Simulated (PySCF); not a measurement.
# CoN₆H₁₈ (+3): ligand-field states, spin distribution

Wanted: ligand-field states, spin distribution for CoN₆H₁₈ (+3).

Computed with PySCF 2.14.0 and routines of our own; the level stands in each step. Atoms count from 0.

### Step 1. The starting structure

25 atoms, charge 3, states of the metal's open shell are computed; geometry from: model start, shaken.

### Step 2. Relaxing the molecule at PBE0-D3(BJ)/def2-SVP

Job settings and geometry (Å):

```
{"job": {"xc": "PBE0", "basis": "def2-SVP", "d3": "d3bj", "grid": 1, "maxiter": 45, "solvent": "water", "kind": "geom"}, "charge": 3, "metal": "Co", "open_shell": "d6"}
Co     0.000020     0.004480    -0.004110
N     -0.013360    -0.006820     1.960130
H      0.943260     0.020100     2.357950
H     -0.480490     0.823450     2.370690
H     -0.469600    -0.830060     2.364900
N      0.010430    -0.020160    -1.981860
H     -0.970880    -0.019340    -2.392960
H      0.467650     0.797090    -2.361270
H      0.473530    -0.818910    -2.403090
N      1.966920    -0.000730     0.001700
H      2.342380     0.935190    -0.014680
H      2.353200    -0.455270     0.803990
H      2.364850    -0.457910    -0.824860
N     -1.976680     0.001660     0.000960
H     -2.383710    -0.941210     0.020380
H     -2.388540     0.484070     0.817900
H     -2.374960     0.501190    -0.804670
N     -0.017990     1.976120     0.008650
H     -0.002830     2.375580     0.941360
H      0.826110     2.386910    -0.481310
H     -0.813060     2.358390    -0.469270
N     -0.017810    -1.983690    -0.002940
H      0.013480    -2.348160    -0.962210
H      0.804190    -2.355630     0.441290
H     -0.823050    -2.366800     0.490030
```

The run is started by

```bash
OMP_NUM_THREADS=1 python lf_run.py task.json out
```

One launch serves the whole session: the jobs run in the order shown.

The log of the run:

```text
step   0  E = -1720.85430391  max force = 0.038111
step   1  E = -1720.85895180  max force = 0.007252
step   2  E = -1720.85985903  max force = 0.009630
step   3  E = -1720.86042618  max force = 0.001482
step   4  E = -1720.86047018  max force = 0.000543
step   5  E = -1720.86050293  max force = 0.001079
step   6  E = -1720.86052984  max force = 0.001640
step   7  E = -1720.86058296  max force = 0.001742
step   8  E = -1720.85981262  max force = 0.004713
step   9  E = -1720.86089765  max force = 0.001848
step  10  E = -1720.86090554  max force = 0.000417
optimisation converged
```

Run time: 11 min. Hardware: 1 thread of Arm Neoverse V2, shared host; peak memory 1.9 GiB.

Relaxation path: (the energy doesn't fall at every step)

```
step  energy from step 0 (eV)  largest force component (eV/Å)
   0                   0.0000                          1.9597
   1                  -0.1265                          0.3729
   2                  -0.1512                          0.4952
   3                  -0.1666                          0.0762
   4                  -0.1678                          0.0279
   5                  -0.1687                          0.0555
   6                  -0.1694                          0.0843
   7                  -0.1709                          0.0896
   8                  -0.1499                          0.2424
   9                  -0.1794                          0.0950
  10                  -0.1796                          0.0214
```

Close pairs (by a distance rule), those that changed most:

```
   bond  before (Å)  after (Å)  change (Å)
  N5–H6       1.064      1.023      -0.041
N17–H19       1.059      1.023      -0.035
Co0–N21       1.988      1.961      -0.027
 N9–H11       1.000      1.023      +0.024
N17–H20       1.003      1.023      +0.020
 Co0–N5       1.978      1.960      -0.018
N21–H23       1.006      1.023      +0.018
Co0–N13       1.977      1.960      -0.016
```

The end geometry:

```
atom    x (Å)    y (Å)    z (Å)
 Co0  -0.0060   0.0029  -0.0046
  N1  -0.0065  -0.0137   1.9561
  H2   0.9225   0.1162   2.3645
  H3  -0.5876   0.7209   2.3689
  H4  -0.3603  -0.8894   2.3502
  N5  -0.0055   0.0176  -1.9648
  H6  -0.9345  -0.1093  -2.3735
  H7   0.3539   0.8899  -2.3609
  H8   0.5723  -0.7216  -2.3738
  N9   1.9546   0.0115  -0.0169
 H10   2.3575   0.9443   0.1029
 H11   2.3652  -0.5580   0.7278
 H12   2.3546  -0.3527  -0.8855
 N13  -1.9663  -0.0039   0.0049
 H14  -2.3687  -0.9364  -0.1186
 H15  -2.3694   0.3570   0.8735
 H16  -2.3755   0.5670  -0.7395
 N17  -0.0209   1.9627   0.0026
 H18   0.0995   2.3640   0.9360
 H19   0.7214   2.3768  -0.5675
 H20  -0.8921   2.3602  -0.3580
 N21   0.0059  -1.9583  -0.0119
 H22  -0.1239  -2.3606  -0.9436
 H23   0.8771  -2.3601   0.3438
 H24  -0.7341  -2.3675   0.5646
```

```
                         at the end point                value
  point group (found at 0.08 Å tolerance)                   S6
rotational constants (GHz, main isotopes)  1.726, 1.723, 1.714
```

### Step 3. Ligand-field states: state-averaged CASSCF in water

Job settings and geometry (Å):

```
{"job": {"kind": "lf", "basis": {"metal": "x2c-TZVPall", "ligand": "x2c-SVPall"}, "nevpt": true, "solvent": "water"}, "charge": 3, "metal": "Co", "open_shell": "d6"}
Co     0.000000     0.000000     0.000000
N     -0.004293    -0.004293     1.960517
H      0.925831     0.118378     2.368583
H     -0.577043     0.741121     2.365252
H     -0.369233    -0.872019     2.361599
N      0.004293     0.004293    -1.960517
H     -0.925831    -0.118378    -2.368583
H      0.369233     0.872019    -2.361599
H      0.577043    -0.741121    -2.365252
N      1.960517    -0.004293    -0.004293
H      2.368583     0.925831     0.118378
H      2.365252    -0.577043     0.741121
H      2.361599    -0.369233    -0.872019
N     -1.960517     0.004293     0.004293
H     -2.368583    -0.925831    -0.118378
H     -2.361599     0.369233     0.872019
H     -2.365252     0.577043    -0.741121
N     -0.004293     1.960517    -0.004293
H      0.118378     2.368583     0.925831
H      0.741121     2.365252    -0.577043
H     -0.872019     2.361599    -0.369233
N      0.004293    -1.960517     0.004293
H     -0.118378    -2.368583    -0.925831
H      0.872019    -2.361599     0.369233
H     -0.741121    -2.365252     0.577043
```

With the program's defaults for keys left out, this is: state-averaged CASSCF of the metal d shell, SC-NEVPT2 on the averaged canonical orbitals, state-interaction spin-orbit coupling.

The log of the run:

```text
basis functions 222, electrons 84, active (6e, 5o)
stage 1: DIIS on the effective Fock matrix, level shift 0.30
cycle   1  E = -1727.3680248462  dE = -1.727e+03  max|g| = 4.206e-01
cycle   2  E = -1728.2432775585  dE = -8.753e-01  max|g| = 4.614e-01
cycle   3  E = -1728.0920663133  dE =  1.512e-01  max|g| = 4.882e-01
cycle   4  E = -1727.7069021027  dE =  3.852e-01  max|g| = 5.107e-01
cycle   5  E = -1727.4585660573  dE =  2.483e-01  max|g| = 7.827e-01
cycle   6  E = -1727.7309521344  dE = -2.724e-01  max|g| = 5.256e-01
cycle   7  E = -1728.2501784775  dE = -5.192e-01  max|g| = 4.676e-01
cycle   8  E = -1728.5107144686  dE = -2.605e-01  max|g| = 8.224e-02
cycle   9  E = -1728.5195486983  dE = -8.834e-03  max|g| = 6.260e-02
cycle  10  E = -1728.5099017312  dE =  9.647e-03  max|g| = 7.323e-02
cycle  11  E = -1728.5220366508  dE = -1.213e-02  max|g| = 2.755e-02
cycle  12  E = -1728.5206247394  dE =  1.412e-03  max|g| = 3.986e-02
cycle  13  E = -1728.5199950317  dE =  6.297e-04  max|g| = 4.653e-02
cycle  14  E = -1728.5205487821  dE = -5.538e-04  max|g| = 4.025e-02
cycle  15  E = -1728.5201205976  dE =  4.282e-04  max|g| = 4.932e-02
stage 2: quasi-Newton rotations from the point of smallest gradient
cycle  17  E = -1728.5226258875  dE = -5.892e-04  max|g| = 4.985e-02
cycle  18  E = -1728.5239386076  dE = -1.313e-03  max|g| = 3.543e-03
cycle  19  E = -1728.5239477363  dE = -9.129e-06  max|g| = 4.536e-04
cycle  20  E = -1728.5239486050  dE = -8.687e-07  max|g| = 1.630e-04
cycle  21  E = -1728.5239486427  dE = -3.763e-08  max|g| = 2.690e-05
cycle  22  E = -1728.5239486459  dE = -3.231e-09  max|g| = 1.177e-05
cycle  23  E = -1728.5239486462  dE = -3.238e-10  max|g| = 3.150e-06
converged average energy = -1728.5239486462

 mult deg   label        CASSCF/cm-1   NEVPT2/cm-1
   1   1   1Ag                 0.0           0.0
   3   1   3Ag              5786.3       17859.4
   3   2   3Eg              5803.8       17883.1
   5   1   5Ag               277.0       24063.2
   5   2   5Eg               367.1       24162.3
   3   2   3Eg             11769.1       24974.1
   3   1   3Ag             11835.9       25044.5
   1   1   1Ag             15206.3       27162.4
   1   2   1Eg             15222.5       27178.1
   1   2   1Eg             26658.0       40579.9
   1   1   1Ag             26761.6       40766.9
   3   2   3Eg             22288.4       43939.5
   3   1   3Ag             22323.5       43976.8
   3   1   3Ag             24174.0       45682.5
   3   2   3Eg             24249.3       45759.6
   3   2   3Eg             28203.2       49895.5
   3   1   3Ag             28245.0       49950.2
   5   2   5Eg             18616.2       50541.8
   3   2   3Eg             28764.8       51024.9
   3   1   3Ag             32353.3       52118.6
   3   2   3Eg             32396.0       52155.3
   1   1   1Ag             35217.6       53874.6
   1   2   1Eg             35284.9       54001.9
   1   2   1Eg             34374.2       55439.0
   1   1   1Ag             36165.8       57290.6
   1   2   1Eg             41700.2       63742.3
   1   1   1Ag             41727.3       63764.3
   1   1   1Ag             45231.9       64303.2
   1   2   1Eg             45298.2       64413.8
   3   1   3Ag             39709.3       64726.6
   1   1   1Ag             42855.1       65077.2
   3   1   3Ag             43357.5       71343.3
   3   2   3Eg             43407.2       71393.3
   3   2   3Eg             42232.0       71795.5
   3   1   3Ag             50188.1       72516.9
   3   2   3Eg             50302.8       72673.9
   1   2   1Eg             51960.6       75748.8
   3   2   3Eg             47381.4       75901.5
   3   1   3Ag             47477.7       75995.2
   3   1   3Ag             48106.7       77765.1
   1   1   1Ag             53517.5       79375.1
   1   2   1Eg             53479.4       79396.7
   3   2   3Eg             53542.5       81224.8
   1   2   1Eg             59662.0       81679.9
   1   1   1Ag             60127.2       85420.4
   1   2   1Eg             66721.4       85500.4
   1   1   1Ag             66808.9       85685.9
   1   1   1Ag             60149.1       88012.4
   3   1   3Ag             68196.9       88276.6
   1   1   1Ag             63929.3       89136.0
   1   2   1Eg             64008.3       89229.9
   3   1   3Ag             70837.9       97878.2
   3   1   3Ag             74397.0       97886.8
   3   2   3Eg             70870.4       97949.1
   3   2   3Eg             74531.8       98041.4
   1   1   1Ag             75394.7      105262.2
   1   2   1Eg             75432.1      105283.4
   3   2   3Eg             80638.0      106824.2
   3   1   3Ag             80828.4      107091.7
   1   2   1Eg             85070.6      107638.8

spin-orbit levels / cm-1
      0.00  x1  1Ag 1.00
  17654.77  x1  3Ag 0.68 3Eg 0.32
  17655.19  x2  3Ag 0.51 3Eg 0.48
  17672.51  x2  3Eg 0.98
  18057.28  x2  3Eg 0.52 3Ag 0.46
  18066.92  x1  3Eg 0.98
  18299.62  x1  3Eg 0.66 3Ag 0.31
  23696.17  x1  5Eg 0.52 5Ag 0.43 3Eg 0.05
  23704.80  x2  5Eg 0.56 5Ag 0.39 3Eg 0.04
  23814.04  x2  5Ag 0.56 5Eg 0.24 3Eg 0.18
  23873.81  x1  5Eg 0.79 3Ag 0.13 3Eg 0.07
  23896.27  x2  5Eg 0.70 5Ag 0.13 3Ag 0.09
  24507.94  x1  5Eg 0.54 5Ag 0.45
  24508.14  x2  5Eg 0.58 5Ag 0.40
  24528.53  x2  5Eg 0.62 5Ag 0.36
  24565.87  x1  5Eg 0.99
  24578.60  x1  5Eg 0.88 5Ag 0.10
  24952.40  x2  3Eg 0.69 5Eg 0.10 5Ag 0.09
  24989.05  x1  3Ag 0.45 3Eg 0.30 5Eg 0.20
  25083.92  x2  3Eg 0.59 3Ag 0.24 5Eg 0.13
  25315.72  x1  3Eg 0.95 5Eg 0.03
  25353.93  x2  3Ag 0.58 3Eg 0.37 5Eg 0.04
  25451.62  x1  3Eg 0.61 3Ag 0.39
  27332.77  x1  1Ag 0.95 3Ag 0.03
  27347.58  x2  1Eg 0.95 3Eg 0.04
  40602.61  x2  1Eg 0.99
  40788.30  x1  1Ag 0.99
  43890.12  x2  3Eg 0.75 3Ag 0.20
  43965.12  x2  3Eg 0.94 3Ag 0.04
  43974.05  x1  3Eg 0.78 3Ag 0.21
```

Wall time 36 s (1 thread of Arm Neoverse V2, shared host); peak memory 1 GiB.

Warnings kept with the result: strongly covalent, metal-shell active space is small for this complex.

In short:

```
             quantity     value
spin-orbit constant ζ  539 cm⁻¹
```

Powder susceptibility:

```
T (K)  χT (cm³ K/mol)  μ(eff)
    2           0.000    0.04
    5           0.001    0.07
   10           0.001    0.09
   20           0.002    0.13
   30           0.003    0.16
   50           0.005    0.21
   75           0.008    0.26
  100           0.011    0.30
  150           0.017    0.36
  200           0.022    0.42
  250           0.028    0.47
  300           0.033    0.52
```

Orbitals, density, ELF and potential are computed afterwards from the orbital file.

### Step 4. Spin distribution: unrestricted DFT, spin states

The job, as its differences from that of step 3:

```diff
@@ -1,2 +1,2 @@
-{"job": {"kind": "lf", "basis": {"metal": "x2c-TZVPall", "ligand": "x2c-SVPall"}, "nevpt": true, "solvent": "water"}, "charge": 3, "metal": "Co", "open_shell": "d6"}
+{"job": {"kind": "spin", "xc": "BP86"}, "charge": 3, "metal": "Co", "open_shell": "d6"}
 Co     0.000000     0.000000     0.000000
```

With the program's defaults for keys left out, this is: unrestricted DFT energies of the spin multiplicities at one geometry, beside CASSCF and NEVPT2 of the metal shell.

The log of the run:

```text
multiplicity 5
final grid: 175944 points
cycle   1  E = -1732.3916012152  dE = -2.445e-02  |g| = 5.615e-01  |ddm| = 9.583e-01
cycle   2  E = -1729.9924970555  dE =  2.399e+00  |g| = 2.907e+00  |ddm| = 3.697e+00
cycle   3  E = -1732.4749893144  dE = -2.482e+00  |g| = 8.544e-02  |ddm| = 3.606e+00
cycle   4  E = -1732.4763262517  dE = -1.337e-03  |g| = 3.609e-02  |ddm| = 8.599e-02
cycle   5  E = -1732.4766906535  dE = -3.644e-04  |g| = 1.684e-02  |ddm| = 3.893e-02
cycle   6  E = -1732.4767776280  dE = -8.697e-05  |g| = 4.291e-03  |ddm| = 9.766e-03
cycle   7  E = -1732.4767829086  dE = -5.281e-06  |g| = 5.285e-04  |ddm| = 3.325e-03
cycle   8  E = -1732.4767829809  dE = -7.228e-08  |g| = 3.785e-04  |ddm| = 7.987e-04
converged SCF energy = -1732.4767829809
multiplicity 1
final grid: 175944 points
cycle   1  E = -1732.5874623452  dE = -1.201e-01  |g| = 3.131e-01  |ddm| = 1.021e+00
cycle   2  E = -1731.7403128568  dE =  8.471e-01  |g| = 1.899e+00  |ddm| = 1.185e+00
cycle   3  E = -1732.6054004634  dE = -8.651e-01  |g| = 2.128e-01  |ddm| = 9.031e-01
cycle   4  E = -1732.6183700002  dE = -1.297e-02  |g| = 6.393e-02  |ddm| = 1.455e-01
cycle   5  E = -1732.6194641163  dE = -1.094e-03  |g| = 1.521e-02  |ddm| = 2.388e-02
cycle   6  E = -1732.6195169886  dE = -5.287e-05  |g| = 3.801e-03  |ddm| = 4.580e-03
cycle   7  E = -1732.6195219966  dE = -5.008e-06  |g| = 5.215e-05  |ddm| = 2.533e-03
cycle   8  E = -1732.6195219981  dE = -1.568e-09  |g| = 4.529e-06  |ddm| = 7.560e-05
converged SCF energy = -1732.6195219981
```

Wall time 68 s (1 thread of Arm Neoverse V2, shared host); peak memory 1.1 GiB.

### Step 5. Spin distribution: unrestricted DFT, spin states

The job, as its differences from that of step 4:

```diff
@@ -1,2 +1,2 @@
-{"job": {"kind": "spin", "xc": "BP86"}, "charge": 3, "metal": "Co", "open_shell": "d6"}
+{"job": {"kind": "spin", "xc": "TPSSh"}, "charge": 3, "metal": "Co", "open_shell": "d6"}
 Co     0.000000     0.000000     0.000000
```

Method: unrestricted DFT energies of the spin multiplicities at one geometry, beside CASSCF and NEVPT2 of the metal shell.

The log of the run:

```text
multiplicity 5
final grid: 175944 points
cycle   1  E = -1732.2444812470  dE = -5.160e-02  |g| = 2.807e-01  |ddm| = 7.125e-01
cycle   2  E = -1732.1204751264  dE =  1.240e-01  |g| = 7.854e-01  |ddm| = 6.040e-01
cycle   3  E = -1732.2649141605  dE = -1.444e-01  |g| = 3.146e-02  |ddm| = 3.910e-01
cycle   4  E = -1732.2652882936  dE = -3.741e-04  |g| = 1.500e-02  |ddm| = 4.782e-02
cycle   5  E = -1732.2653702264  dE = -8.193e-05  |g| = 7.872e-03  |ddm| = 1.329e-02
cycle   6  E = -1732.2653885252  dE = -1.830e-05  |g| = 6.496e-04  |ddm| = 5.916e-03
cycle   7  E = -1732.2653887689  dE = -2.437e-07  |g| = 2.614e-04  |ddm| = 8.532e-04
converged SCF energy = -1732.2653887689
multiplicity 1
final grid: 175944 points
cycle   1  E = -1732.3838283792  dE = -1.008e-01  |g| = 1.019e-01  |ddm| = 7.778e-01
cycle   2  E = -1732.3823826645  dE =  1.446e-03  |g| = 1.219e-01  |ddm| = 2.244e-01
cycle   3  E = -1732.3869062102  dE = -4.524e-03  |g| = 6.483e-02  |ddm| = 1.019e-01
cycle   4  E = -1732.3877681055  dE = -8.619e-04  |g| = 3.182e-02  |ddm| = 3.791e-02
cycle   5  E = -1732.3879725325  dE = -2.044e-04  |g| = 9.725e-03  |ddm| = 1.283e-02
cycle   6  E = -1732.3879990532  dE = -2.652e-05  |g| = 1.118e-03  |ddm| = 5.433e-03
cycle   7  E = -1732.3879993329  dE = -2.797e-07  |g| = 3.867e-05  |ddm| = 4.352e-04
converged SCF energy = -1732.3879993329
```

It took 2.3 min on 1 thread of Arm Neoverse V2, shared host; peak memory 1.3 GiB.

### Step 6. Spin distribution: unrestricted DFT, spin states

The job, as its differences from that of step 5:

```diff
@@ -1,2 +1,2 @@
-{"job": {"kind": "spin", "xc": "TPSSh"}, "charge": 3, "metal": "Co", "open_shell": "d6"}
+{"job": {"kind": "spin", "xc": "B3LYP"}, "charge": 3, "metal": "Co", "open_shell": "d6"}
 Co     0.000000     0.000000     0.000000
```

Level: unrestricted DFT energies of the spin multiplicities at one geometry, beside CASSCF and NEVPT2 of the metal shell.

The log of the run:

```text
multiplicity 5
final grid: 175944 points
cycle   1  E = -1732.2665929099  dE = -5.974e-02  |g| = 2.355e-01  |ddm| = 7.521e-01
cycle   2  E = -1732.2137596701  dE =  5.283e-02  |g| = 5.416e-01  |ddm| = 4.708e-01
cycle   3  E = -1732.2808649145  dE = -6.711e-02  |g| = 4.748e-02  |ddm| = 2.860e-01
cycle   4  E = -1732.2815750925  dE = -7.102e-04  |g| = 1.010e-02  |ddm| = 3.434e-02
cycle   5  E = -1732.2816227879  dE = -4.770e-05  |g| = 5.740e-03  |ddm| = 1.219e-02
cycle   6  E = -1732.2816321041  dE = -9.316e-06  |g| = 6.689e-04  |ddm| = 5.357e-03
cycle   7  E = -1732.2816323629  dE = -2.587e-07  |g| = 1.533e-04  |ddm| = 8.758e-04
converged SCF energy = -1732.2816323629
multiplicity 1
final grid: 175944 points
cycle   1  E = -1732.3864058950  dE = -9.370e-02  |g| = 1.368e-01  |ddm| = 8.172e-01
cycle   2  E = -1732.3710270755  dE =  1.538e-02  |g| = 2.949e-01  |ddm| = 2.549e-01
cycle   3  E = -1732.3892712029  dE = -1.824e-02  |g| = 1.441e-01  |ddm| = 1.453e-01
cycle   4  E = -1732.3943331413  dE = -5.062e-03  |g| = 6.632e-03  |ddm| = 7.243e-02
cycle   5  E = -1732.3943461570  dE = -1.302e-05  |g| = 8.314e-03  |ddm| = 9.184e-03
cycle   6  E = -1732.3943639625  dE = -1.781e-05  |g| = 4.618e-04  |ddm| = 5.074e-03
cycle   7  E = -1732.3943640509  dE = -8.837e-08  |g| = 6.926e-05  |ddm| = 4.601e-04
converged SCF energy = -1732.3943640509
```

Run time: 85 s. Hardware: 1 thread of Arm Neoverse V2, shared host; peak memory 1.3 GiB.

### Step 7. Spin distribution: unrestricted DFT, spin states

The job, as its differences from that of step 6:

```diff
@@ -1,2 +1,2 @@
-{"job": {"kind": "spin", "xc": "B3LYP"}, "charge": 3, "metal": "Co", "open_shell": "d6"}
+{"job": {"kind": "spin", "xc": "PBE0"}, "charge": 3, "metal": "Co", "open_shell": "d6"}
 Co     0.000000     0.000000     0.000000
```

Method: unrestricted DFT energies of the spin multiplicities at one geometry, beside CASSCF and NEVPT2 of the metal shell.

The log of the run:

```text
multiplicity 5
final grid: 175944 points
cycle   1  E = -1731.6198522107  dE = -4.763e-02  |g| = 1.840e-01  |ddm| = 5.844e-01
cycle   2  E = -1731.5944032735  dE =  2.545e-02  |g| = 3.906e-01  |ddm| = 3.652e-01
cycle   3  E = -1731.6292778315  dE = -3.487e-02  |g| = 3.113e-02  |ddm| = 2.013e-01
cycle   4  E = -1731.6295690261  dE = -2.912e-04  |g| = 1.186e-02  |ddm| = 2.546e-02
cycle   5  E = -1731.6296342261  dE = -6.520e-05  |g| = 6.232e-03  |ddm| = 1.439e-02
cycle   6  E = -1731.6296458951  dE = -1.167e-05  |g| = 5.579e-04  |ddm| = 6.060e-03
cycle   7  E = -1731.6296461616  dE = -2.665e-07  |g| = 1.960e-04  |ddm| = 9.430e-04
converged SCF energy = -1731.6296461616
multiplicity 1
final grid: 175944 points
cycle   1  E = -1731.7198168544  dE = -7.790e-02  |g| = 1.270e-01  |ddm| = 6.524e-01
cycle   2  E = -1731.7024809378  dE =  1.734e-02  |g| = 3.221e-01  |ddm| = 2.170e-01
cycle   3  E = -1731.7237109321  dE = -2.123e-02  |g| = 9.462e-02  |ddm| = 1.349e-01
cycle   4  E = -1731.7261251492  dE = -2.414e-03  |g| = 9.610e-03  |ddm| = 5.760e-02
cycle   5  E = -1731.7261564875  dE = -3.134e-05  |g| = 9.036e-03  |ddm| = 1.152e-02
cycle   6  E = -1731.7261782046  dE = -2.172e-05  |g| = 3.287e-04  |ddm| = 5.884e-03
cycle   7  E = -1731.7261782501  dE = -4.547e-08  |g| = 1.287e-04  |ddm| = 3.336e-04
converged SCF energy = -1731.7261782501
```

Wall time 85 s (1 thread of Arm Neoverse V2, shared host); peak memory 1.3 GiB.

[end of part 1 of 2]
